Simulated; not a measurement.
# TlSi2: which structure is lowest

2 trial structures of TlSi2 are relaxed, then compared.

Method: DFT PBE, scalar-relativistic, plane waves, PAW.

1 further run of the same task is left out (it didn't finish).

## Step 1: The structure to begin with

Symmetry: Fd-3m, No. 227, cubic system. The conventional cell has a = 7.803 Å, b = 7.803 Å, c = 7.803 Å, α = 90.00°, β = 90.00°, γ = 90.00°. Tl (site symmetry -43m) has 12 Si at 3.23 Å and 4 Tl at 3.38 Å as nearest neighbours. Around Si (site symmetry -3m) lie 6 Si at 2.76 Å and 6 Tl at 3.23 Å.

Structure file:

```cif
data_structure
_symmetry_space_group_name_H-M 'P 1'
_symmetry_Int_Tables_number 1
_cell_length_a 5.5174
_cell_length_b 5.5174
_cell_length_c 5.5174
_cell_angle_alpha 60.000
_cell_angle_beta 60.000
_cell_angle_gamma 60.000
_cell_volume 118.77
loop_
_atom_site_label
_atom_site_type_symbol
_atom_site_fract_x
_atom_site_fract_y
_atom_site_fract_z
_atom_site_occupancy
Tl1 Tl 0.00000 0.00000 0.00000 1
Tl2 Tl 0.25000 0.25000 0.25000 1
Si1 Si 0.62500 0.62500 0.62500 1
Si2 Si 0.12500 0.62500 0.62500 1
Si3 Si 0.62500 0.62500 0.12500 1
Si4 Si 0.62500 0.12500 0.62500 1
```

This is candidate A: cubic Laves (C15) type (Fd-3m, No. 227).

## Step 2: Probe: one point at the start (candidate A)

The input, input.yaml:

```yaml
crystal:
  lattice:
    - [0.0, 3.9014128206, 3.9014128206]
    - [3.9014128206, 0.0, 3.9014128206]
    - [3.9014128206, 3.9014128206, 0.0]
  atoms:
    - { symbol: Tl, position: [0.0, 0.0, 0.0] }
    - { symbol: Tl, position: [0.25, 0.25, 0.25] }
    - { symbol: Si, position: [0.625, 0.625, 0.625] }
    - { symbol: Si, position: [0.125, 0.625, 0.625] }
    - { symbol: Si, position: [0.625, 0.625, 0.125] }
    - { symbol: Si, position: [0.625, 0.125, 0.625] }
basis:
  ecutwfc: 420
kpoints:
  mp_grid: { grid: [4, 4, 4] }
hamiltonian:
  xc: pbe
scf:
  occupations: { method: gaussian, width: 0.1 }
  lower_state_search: "off"
output:
  forces: true
  stress: true
  eigenvalues: true
```

Run with:

```bash
$ dft run input.yaml --threads 1 --pin off --max-ram 2560MiB --backend cpu --events-out ev --progress --plain --runs-dir out
```

Log (excerpt; [...] marks lines left out):

```text
Warning: RAYON_NUM_THREADS=1 ignored (pool sized by the plan → 1); use --threads N
[...]
Pseudopotentials: kind: paw
Pseudopotential: Tl, paw, valence charge 13, recommended cutoff 420 eV (normal), Tl.paw
Pseudopotential: Si, paw, valence charge 4, recommended cutoff 420 eV (normal), Si.paw
Functional definition: PBE
[...]
Crystal: 6 atoms, lattice volume = 118.767 Å³
Basis set: ecut = 420 eV, 2277 PW (Γ), exchange–correlation on 80×80×80 points (8 copies of the dense FFT grid, shifted against one another)
Bands: 27, of which v1, the nominal top of the filled ones, is band 21 counted from 1 (20 counted from 0)
Symmetry: 48 space group operations
Space group: Fd-3m (ITA 227), of the structure as read, at distance tolerance 4.9e-5 Å
[...]
SCF converged after 6 iterations
Free energy (F): -25428.038777 eV
[...]
E sigma→0 (E₀):  -25428.016650 eV
Entropy (-TS):   -0.044253 eV (-7.376 meV/atom)
Fermi energy:    10.095604 eV
[...]
--- Forces (eV/Å), atoms counted from 1 ---
  atom   1  Tl    -0.00000000     0.00000000     0.00000000
  atom   2  Tl    -0.00000000     0.00000000     0.00000000
  atom   3  Si    -0.00000000     0.00000000    -0.00000000
  atom   4  Si    -0.00000000     0.00000000    -0.00000000
  atom   5  Si    -0.00000000     0.00000000     0.00000000
  atom   6  Si    -0.00000000     0.00000000     0.00000000
[...]
--- Stress (GPa, compression-positive) ---
        1.949059       0.000000       0.000000
       -0.000000       1.949059       0.000000
       -0.000000      -0.000000       1.949059
  P = ⅓ Tr σ = 1.9491 GPa (19.491 kbar)
--- Band table (eV; the first three rows and the last of 8) ---
[... band rows left out ...]
[...]
```

Run time: 1 s. Hardware: 1 thread of Intel Xeon 6975P-C (Granite Rapids), shared host; peak memory 0.42 GiB.

From the probe: pressure 1.9 GPa, largest force 0.00 eV/Å, gap on this mesh none (metal). By this gap the next run takes a mesh of 8×8×8.

## Step 3: The relaxation (candidate A)

input.yaml, as its differences from that of step 2:

```diff
@@ -15,3 +15,3 @@
 kpoints:
-  mp_grid: { grid: [4, 4, 4] }
+  mp_grid: { grid: [8, 8, 8] }
 hamiltonian:
@@ -20,3 +20,2 @@
   occupations: { method: gaussian, width: 0.1 }
-  lower_state_search: "off"
 output:
@@ -25 +24,6 @@
   eigenvalues: true
+relax:
+  adjacent_minimum: "off"
+  f_tol: 0.01
+  max_steps: 80
+  cell: { stress_tol: 0.05 }
```

Run with:

```bash
$ dft run input.yaml --threads 1 --pin off --max-ram 2560MiB --backend cpu --events-out ev --progress --plain --runs-dir out
```

Log:

```text
Warning: RAYON_NUM_THREADS=1 ignored (pool sized by the plan → 1); use --threads N
Engine: dft, x86_64-unknown-linux-gnu
Pseudopotentials: kind: paw
Pseudopotential: Tl, paw, valence charge 13, recommended cutoff 420 eV (normal), Tl.paw
Pseudopotential: Si, paw, valence charge 4, recommended cutoff 420 eV (normal), Si.paw
Functional definition: PBE
  parameter kappa = 0.804
  parameter beta = 0.06672455060314922
  exchange = pbe_x(kappa = kappa, mu = beta*pi^2/3)
  correlation = pbe_c(beta = beta)
Crystal: 6 atoms, lattice volume = 118.767 Å³
Basis set: ecut = 420 eV, 2277 PW (Γ), exchange–correlation on 80×80×80 points (8 copies of the dense FFT grid, shifted against one another)
Bands: 27, of which v1, the nominal top of the filled ones, is band 21 counted from 1 (20 counted from 0)
Symmetry: 48 space group operations
Space group: Fd-3m (ITA 227), of the structure as read, at distance tolerance 4.9e-5 Å
k-points: 29 of 512
Non-local potential: Tl, projectors of the file, l = 0: 2, l = 1: 2, l = 2: 2, l = 3: 1
Non-local potential: Si, projectors of the file, l = 0: 2, l = 1: 2, l = 2: 2
PAW form: soft (Blöchl's): semilocal exchange-correlation on the pseudo side does not see the compensation charge
PAW one-centre angular grid: Tl, 590 points (default); XC on 64 Gauss nodes
PAW one-centre angular grid: Si, 110 points (default); XC on 64 Gauss nodes
Initial density: superposition of atomic densities (neutral atoms: chi_scale 0, normalization atom), corrected by the library's trained network
Initial wavefunctions: pseudopotential atomic-orbital guess
Functional: x = pbe(κ = 0.804, μ = 0.2195149727645171), c = pbe(β = 0.06672455060314922)
SCF iter   1: F=—  HF=-25428.428023 eV  |F-HF|=—  |Δ(HF+E_count)|=         —  Δρ=1.83e-3  dr2=3.78e-3  ethr=1.77e-3  ⟨swp⟩=5.4  Hψ=3491  notcnv=0
preconditioner: auto → Kerker (q_TF=auto, 2.294 Å⁻¹)  [metal: Δε(μ)=0.011 eV  Ē_g=10.092 eV  σ=0.100 eV  W_gap=0.06  n_scr=26 (ndim 8)  ℏωp=22.1 eV  f_vac=0.000  D(μ)=4.53/eV (n_scr^D=26)]
SCF iter   2: F=—  HF=-25428.428660 eV  |F-HF|=—  |Δ(HF+E_count)|=   6.37e-4  Δρ=9.30e-4  dr2=7.53e-4  ethr=9.00e-6  ⟨swp⟩=2.1  Hψ=1526  notcnv=0
SCF iter   3: F=—  HF=-25428.428842 eV  |F-HF|=—  |Δ(HF+E_count)|=   1.82e-4  Δρ=2.93e-4  dr2=6.77e-5  ethr=1.79e-6  ⟨swp⟩=2.4  Hψ=1386  notcnv=0
SCF iter   4: F=—  HF=-25428.428870 eV  |F-HF|=—  |Δ(HF+E_count)|=   2.78e-5  Δρ=3.10e-5  dr2=1.49e-6  ethr=1.61e-7  ⟨swp⟩=2.6  Hψ=1395  notcnv=0
SCF iter   5: F=—  HF=-25428.428870 eV  |F-HF|=—  |Δ(HF+E_count)|=   3.26e-7  Δρ=6.74e-6  dr2=1.25e-7  ethr=3.56e-9  ⟨swp⟩=2.1  Hψ=1318  notcnv=0
SCF iter   6: F=-25428.428870 eV  HF=-25428.428870 eV  |F-HF|=2.21e-9  |Δ(HF+E_count)|=   2.05e-8  Δρ=1.35e-6  dr2=3.22e-9  ethr=2.38e-10  ⟨swp⟩=7.1  Hψ=3167  notcnv=0
SCF 1 converged in 6 iterations: F = -25428.428870 eV  dr2 = 3.22e-9
relax step   1: F+E_penalty+E_count = -25428.42887045 eV  Δ(F+E_penalty+E_count) = +0.000e0 eV  max|allowed force component| = 7.324e-18 eV/Å  Δτ_max = 0.0000 Å  P = +1.785 GPa  Ω = 118.767 Å³  (6 SCF iters, dr2 threshold 1.00e-7 eV, accepted)
Crystal: 6 atoms, lattice volume = 122.741 Å³
Basis set: ecut = 420 eV, 2421 PW (Γ), exchange–correlation on 80×80×80 points (8 copies of the dense FFT grid, shifted against one another)
Initial density: handed on by an earlier stage of this run
Initial wavefunctions: those handed on with the density
iter 1 solved again at ethr=9.81e-6 eV; its pass at ethr=3.10e-3 eV (dr2=4.12e-3 eV) is discarded
SCF iter   1: F=—  HF=-25428.447709 eV  |F-HF|=—  |Δ(HF+E_count)|=         —  Δρ=1.03e-3  dr2=4.32e-3  ethr=9.81e-6  ⟨swp⟩=1.4  Hψ=4270  notcnv=0
preconditioner: auto → Kerker (q_TF=auto, 2.282 Å⁻¹)  [metal: Δε(μ)=0.019 eV  Ē_g=9.983 eV  σ=0.100 eV  W_gap=0.11  n_scr=26 (ndim 8)  ℏωp=21.7 eV  f_vac=0.000  D(μ)=4.34/eV (n_scr^D=26)]
SCF iter   2: F=—  HF=-25428.446769 eV  |F-HF|=—  |Δ(HF+E_count)|=   9.41e-4  Δρ=6.33e-4  dr2=1.62e-3  ethr=9.81e-6  ⟨swp⟩=1.0  Hψ=783  notcnv=0
SCF iter   3: F=—  HF=-25428.446250 eV  |F-HF|=—  |Δ(HF+E_count)|=   5.19e-4  Δρ=9.55e-5  dr2=2.57e-5  ethr=3.85e-6  ⟨swp⟩=2.0  Hψ=1055  notcnv=0
SCF iter   4: F=—  HF=-25428.446244 eV  |F-HF|=—  |Δ(HF+E_count)|=   5.40e-6  Δρ=3.10e-5  dr2=1.12e-6  ethr=6.12e-8  ⟨swp⟩=2.4  Hψ=1231  notcnv=0
SCF iter   5: F=-25428.446244 eV  HF=-25428.446244 eV  |F-HF|=3.09e-10  |Δ(HF+E_count)|=   2.14e-8  Δρ=4.22e-6  dr2=2.45e-8  ethr=1.43e-9  ⟨swp⟩=5.7  Hψ=3314  notcnv=0
SCF 2 converged in 5 iterations: F = -25428.446244 eV  dr2 = 2.45e-8
relax step   2: F+E_penalty+E_count = -25428.44624420 eV  Δ(F+E_penalty+E_count) = -1.737e-2 eV  max|allowed force component| = 3.007e-17 eV/Å  Δτ_max = 0.0000 Å  P = -0.248 GPa  Ω = 122.741 Å³  energy of the carried Pulay correction = -8.927e-4 eV  (5 SCF iters, dr2 threshold 6.00e-7 eV, accepted)
Crystal: 6 atoms, lattice volume = 122.243 Å³
iter 1 solved again at ethr=1.30e-7 eV; its pass at ethr=3.10e-3 eV (dr2=5.46e-5 eV) is discarded
SCF iter   1: F=—  HF=-25428.446774 eV  |F-HF|=—  |Δ(HF+E_count)|=         —  Δρ=1.24e-4  dr2=5.95e-5  ethr=1.30e-7  ⟨swp⟩=2.0  Hψ=4153  notcnv=0
preconditioner: auto → Kerker (q_TF=auto, 2.283 Å⁻¹)  [metal: Δε(μ)=0.020 eV  Ē_g=9.965 eV  σ=0.100 eV  W_gap=0.11  n_scr=26 (ndim 8)  ℏωp=21.8 eV  f_vac=0.000  D(μ)=4.40/eV (n_scr^D=26)]
SCF iter   2: F=—  HF=-25428.446770 eV  |F-HF|=—  |Δ(HF+E_count)|=   4.32e-6  Δρ=7.47e-5  dr2=2.13e-5  ethr=1.30e-7  ⟨swp⟩=1.0  Hψ=784  notcnv=0
SCF iter   3: F=—  HF=-25428.446763 eV  |F-HF|=—  |Δ(HF+E_count)|=   7.00e-6  Δρ=1.25e-5  dr2=5.53e-7  ethr=5.08e-8  ⟨swp⟩=2.1  Hψ=1061  notcnv=0
SCF iter   4: F=-25428.446763 eV  HF=-25428.446763 eV  |F-HF|=4.80e-9  |Δ(HF+E_count)|=   1.79e-7  Δρ=3.98e-6  dr2=1.96e-8  ethr=3.65e-10  ⟨swp⟩=5.4  Hψ=3423  notcnv=0
SCF 3 converged in 4 iterations: F = -25428.446763 eV  dr2 = 1.96e-8
relax step   3: F+E_penalty+E_count = -25428.44676256 eV  Δ(F+E_penalty+E_count) = -5.184e-4 eV  max|allowed force component| = 2.139e-17 eV/Å  Δτ_max = 0.0000 Å  P = -0.014 GPa  Ω = 122.243 Å³  energy of the carried Pulay correction = -7.824e-4 eV  (4 SCF iters, dr2 threshold 1.53e-7 eV, accepted)
Initial wavefunctions: pseudopotential atomic-orbital guess (no wavefunctions were taken with the density)
iter 1 solved again at ethr=9.69e-8 eV; its pass at ethr=3.10e-3 eV (dr2=4.07e-5 eV) is discarded
SCF iter   1: F=—  HF=-25428.447598 eV  |F-HF|=—  |Δ(HF+E_count)|=         —  Δρ=3.83e-5  dr2=3.39e-7  ethr=9.69e-8  ⟨swp⟩=3.0  Hψ=5655  notcnv=0
preconditioner: auto → Kerker (q_TF=auto, 2.283 Å⁻¹)  [metal: Δε(μ)=0.020 eV  Ē_g=9.968 eV  σ=0.100 eV  W_gap=0.11  n_scr=26 (ndim 8)  ℏωp=21.8 eV  f_vac=0.000  D(μ)=4.39/eV (n_scr^D=26)]
SCF iter   2: F=—  HF=-25428.447609 eV  |F-HF|=—  |Δ(HF+E_count)|=   1.05e-5  Δρ=1.95e-5  dr2=6.90e-8  ethr=8.07e-10  ⟨swp⟩=2.0  Hψ=1109  notcnv=0
SCF iter   3: F=—  HF=-25428.447609 eV  |F-HF|=—  |Δ(HF+E_count)|=   3.10e-7  Δρ=3.40e-6  dr2=3.30e-9  ethr=1.64e-10  ⟨swp⟩=2.0  Hψ=1326  notcnv=0
SCF iter   4: F=—  HF=-25428.447609 eV  |F-HF|=—  |Δ(HF+E_count)|=   7.92e-9  Δρ=2.93e-7  dr2=9.52e-11  ethr=7.85e-12  ⟨swp⟩=2.3  Hψ=1275  notcnv=0
SCF iter   5: F=-25428.447609 eV  HF=-25428.447609 eV  |F-HF|=1.09e-11  |Δ(HF+E_count)|=  1.09e-11  Δρ=7.87e-8  dr2=9.62e-12  ethr=1.00e-12  ⟨swp⟩=4.7  Hψ=2715  notcnv=0
SCF 4 converged in 5 iterations: F = -25428.447609 eV  dr2 = 9.62e-12
relax step   4: F+E_penalty+E_count = -25428.44760900 eV  Δ(F+E_penalty+E_count) = -8.464e-4 eV  max|allowed force component| = 2.776e-17 eV/Å  Δτ_max = 0.0000 Å  P = -0.010 GPa  Ω = 122.243 Å³  stress off target by 9.87e-3 GPa  SCF on the basis re-selected at this cell (its energy is not comparable with the rows above)  (5 SCF iters)
basis re-selected at this cell: Δ(F+E_penalty+E_count) = -8.464e-4 eV, ΔP = +0.004 GPa vs the last step (what re-selecting the basis moved, of the pressure what is left beyond the Pulay correction that the steps carried, after the strain that the cell walked since its last selection, with what the two solves' SCF thresholds leave and, on support functions, any second-order correction that the steps lacked; it is no measure of the basis error at this ecutwfc). This SCF's stress stands 9.87e-3 GPa from its target on what of the cell is left free (relax.cell.stress_tol is 5.00e-2 GPa) and its largest allowed force component is 2.78e-17 eV/Å (relax.f_tol is 1.00e-2 eV/Å): within both
SCF converged after 5 iterations
Free energy (F): -25428.447609 eV
Harris-Foulkes:  -25428.447609 eV  (|F-HF|=1.09e-11)
Internal energy: -25428.425654 eV  (E = F + TS)
E sigma→0 (E₀):  -25428.436632 eV
Entropy (-TS):   -0.021955 eV (-3.659 meV/atom)
Fermi energy:    9.682450 eV
--- Per-component energies (eV) ---
  E_band       = 74.656533
  E_kinetic    = 821.944480
  E_local      = -2060.492167  (includes V_loc(G=0)·N_el)
  E_nonlocal   = 737.088694
  E_hartree    = 799.219137
  E_xc         = -682.029160
  E_vxc        = -470.730250  (∫ρ·V_xc dr)
  E_paw        = -22375.782453  (= ΣΔE_a)
  E_vpaw       = -551.592730  (= ΣTr[D̂ρ^β])
  E_aug_tail   = 0.000096  (compensation charges beyond the density's cutoff)
  E_ewald      = -2668.374280
  E_smearing   = -0.021955  (= −TS)
  E_closure    = -0.000000  (closes the sum)
  Σ components = -25428.447609   (vs F -25428.447609, Δ=0.00e0)
--- Forces (eV/Å), atoms counted from 1 ---
  atom   1  Tl     0.00000000    -0.00000000    -0.00000000
  atom   2  Tl     0.00000000     0.00000000     0.00000000
  atom   3  Si     0.00000000    -0.00000000     0.00000000
  atom   4  Si     0.00000000     0.00000000     0.00000000
  atom   5  Si     0.00000000    -0.00000000    -0.00000000
  atom   6  Si     0.00000000    -0.00000000    -0.00000000
  max |Σ_I F_I| component: 9.25e-18 eV/Å
--- Stress (GPa, compression-positive) ---
       -0.009867      -0.000000      -0.000000
       -0.000000      -0.009867      -0.000000
       -0.000000       0.000000      -0.009867
  P = ⅓ Tr σ = -0.0099 GPa (-0.099 kbar)
--- Band table (eV; the first three rows and the last of 29) ---
  k-point 0: bands = ["-2.3650", "-1.8034", "-1.8034", "-1.7853", "-1.7853", "-1.7853", "-1.5170", "-1.5170", "-1.5170", "-1.4466", "-1.4466", "3.8198", "4.1668", "4.4395", "4.4395", "4.4395", "6.0561", "6.0561", "6.0561", "6.7207", "8.5795", "8.5795", "9.5644", "9.5644", "9.5644", "15.2424", "15.2424"]
  k-point 1: bands = ["-2.2598", "-1.8261", "-1.8261", "-1.7802", "-1.7569", "-1.7569", "-1.5272", "-1.5254", "-1.5254", "-1.4409", "-1.4409", "3.0205", "3.8540", "4.3447", "4.3447", "5.0126", "6.1987", "6.2322", "6.2322", "6.9999", "8.0861", "8.0861", "10.3642", "10.3642", "10.3751", "14.3645", "14.3682"]
  k-point 2: bands = ["-2.0027", "-1.8367", "-1.8367", "-1.7389", "-1.7389", "-1.7048", "-1.5577", "-1.5341", "-1.5341", "-1.4326", "-1.4326", "1.8332", "3.5048", "4.1911", "4.1911", "5.5403", "5.9398", "6.3517", "6.3517", "7.9518", "7.9518", "8.5846", "11.6773", "11.6773", "12.0132", "12.5653", "12.7952"]
  k-point 28: bands = ["-1.9461", "-1.9461", "-1.7054", "-1.7054", "-1.6619", "-1.6619", "-1.5777", "-1.5777", "-1.3957", "-1.3957", "0.2626", "0.2626", "1.5831", "1.5831", "5.2831", "5.2831", "6.3311", "6.3311", "9.6783", "9.6783", "10.1775", "10.1775", "10.8220", "10.8220", "12.7407", "12.7407", "13.5515"]
--- Relaxed structure (3 steps of the walk, 3 accepted, 1 SCFs on fresh bases) ---
  F+E_penalty+E_count = -25428.44760900 eV   max|allowed force component| = 2.776e-17 eV/Å   (the final SCF, on the basis selected at the relaxed cell)
  cell:  # Å, volume = 122.2426 Å³
    - [9.490130411268036e-34, 3.9391046817127227, 3.9391046817127227]
    - [3.9391046817127227, 4.522142679194836e-34, 3.9391046817127227]
    - [3.9391046817127227, 3.9391046817127227, -5.095372032895593e-35]
  atoms:
    - { symbol: Tl, position: [1.895911362738072e-35, 1.676297389373865e-35, -4.0856233703304543e-35] }
    - { symbol: Tl, position: [0.25, 0.25, 0.25] }
    - { symbol: Si, position: [0.625, 0.625, 0.625] }
    - { symbol: Si, position: [0.125, 0.625, 0.625] }
    - { symbol: Si, position: [0.625, 0.625, 0.125] }
    - { symbol: Si, position: [0.625, 0.125, 0.625] }
```

Wall time 11 s (1 thread of Intel Xeon 6975P-C (Granite Rapids), shared host); peak memory 0.47 GiB.

Relaxation path:

| step | E - E(step 1) (eV/cell) | largest force component (eV/Å) | pressure (GPa) | volume (Å³) |
| --- | --- | --- | --- | --- |
| 1 | 0.0000 | 0.0000 | 1.79 | 118.77 |
| 2 | -0.0174 | 0.0000 | -0.25 | 122.74 |
| 3 | -0.0179 | 0.0000 | -0.01 | 122.24 |
| 4 | -0.0187 | 0.0000 | -0.01 | 122.24 |

Step 1 is the start. Step 4 repeats the geometry before it on a plane-wave basis chosen anew for that cell, so its energy need not be comparable with the rows above.

Lengths and angles in the start's conventional setting:

|  | before | after | change |
| --- | --- | --- | --- |
| a (Å) | 7.803 | 7.878 | +1.0 % |
| b (Å) | 7.803 | 7.878 | +1.0 % |
| c (Å) | 7.803 | 7.878 | +1.0 % |
| volume (Å³/atom) | 19.79 | 20.37 | +2.9 % |
| shortest distance (Å) | 2.759 | 2.785 | +1.0 % |
| space group (0.01 Å) | Fd-3m | Fd-3m | same |

The run keeps the 48 symmetry operations of the start, so it could not have lowered the symmetry.

## Step 4: Candidate B: Fe2P type (P-62m, No. 189)

It takes space group P-62m (No. 189, hexagonal). Conventional cell: a = 6.705 Å, b = 6.705 Å, c = 3.921 Å, α = 90.00°, β = 90.00°, γ = 120.00°. Tl (site symmetry -6) is surrounded by 9 Si at 2.53 to 2.82 Å. Around Tl (site symmetry -62m) lie 9 Si at 2.61 to 2.76 Å. Around Si (site symmetry m2m) lie 4 Tl at 2.53 to 2.61 Å. Si (site symmetry m2m) has 5 Tl at 2.76 to 2.82 Å as nearest neighbours.

```
CELL_PARAMETERS angstrom
6.70456 0.00000 0.00000
-3.35228 5.80632 0.00000
0.00000 0.00000 3.92098
ATOMIC_POSITIONS crystal
Tl 0.33333 0.66667 0.00000
Tl 0.66667 0.33333 0.00000
Tl 0.00000 0.00000 0.50000
Si 0.25600 0.00000 0.00000
Si 0.74399 0.74399 0.00000
Si 0.00000 0.25600 0.00000
Si 0.58901 0.00000 0.50000
Si 0.41099 0.41099 0.50000
Si 0.00000 0.58901 0.50000
```

## Step 5: Probe: one point at the start (candidate B)

The input, input.yaml:

```yaml
crystal:
  lattice:
    - [6.7045605798, 0.0, 0.0]
    - [-3.3522802899, 5.8063197833, 0.0]
    - [0.0, 0.0, 3.9209761641]
  atoms:
    - { symbol: Tl, position: [0.3333333333, 0.6666666667, 0.0] }
    - { symbol: Tl, position: [0.6666666667, 0.3333333333, 0.0] }
    - { symbol: Tl, position: [0.0, 0.0, 0.5] }
    - { symbol: Si, position: [0.256005, 0.0, 0.0] }
    - { symbol: Si, position: [0.743995, 0.743995, 0.0] }
    - { symbol: Si, position: [0.0, 0.256005, 0.0] }
    - { symbol: Si, position: [0.589005, 0.0, 0.5] }
    - { symbol: Si, position: [0.410995, 0.410995, 0.5] }
    - { symbol: Si, position: [0.0, 0.589005, 0.5] }
basis:
  ecutwfc: 420
kpoints:
  mp_grid: { grid: [3, 3, 6] }
hamiltonian:
  xc: pbe
scf:
  occupations: { method: gaussian, width: 0.1 }
  lower_state_search: "off"
output:
  forces: true
  stress: true
  eigenvalues: true
```

Run with:

```bash
$ dft run input.yaml --threads 1 --pin off --max-ram 2560MiB --backend cpu --events-out ev --progress --plain --runs-dir out
```

Log (excerpt; [...] marks lines left out):

```text
Warning: RAYON_NUM_THREADS=1 ignored (pool sized by the plan → 1); use --threads N
[...]
Pseudopotentials: kind: paw
Pseudopotential: Tl, paw, valence charge 13, recommended cutoff 420 eV (normal), Tl.paw
Pseudopotential: Si, paw, valence charge 4, recommended cutoff 420 eV (normal), Si.paw
Functional definition: PBE
[...]
Crystal: 9 atoms, lattice volume = 152.639 Å³
[...]
  atom   5  Si    -0.10210470    -0.17685053     0.00000000
  atom   6  Si    -0.10210470     0.17685053     0.00000000
  atom   7  Si    -0.79941893    -0.00000000     0.00000000
  atom   8  Si     0.39970947     0.69231711     0.00000000
[...]
--- Stress (GPa, compression-positive) ---
       28.226316      -0.000000       0.000000
        0.000000      28.226316       0.000000
        0.000000       0.000000      24.313281
  P = ⅓ Tr σ = 26.9220 GPa (269.220 kbar)
--- Band table (eV; the first three rows and the last of 12) ---
[...]
```

It took 3.3 s on 1 thread of Intel Xeon 6975P-C (Granite Rapids), shared host; peak memory 0.41 GiB.

Read-out: pressure 26.9 GPa, largest force 0.80 eV/Å, gap on this mesh none (metal). With stress or forces this large, a rough relaxation on a coarse mesh goes ahead of the careful one.

(Continued in part 2 of 3.)
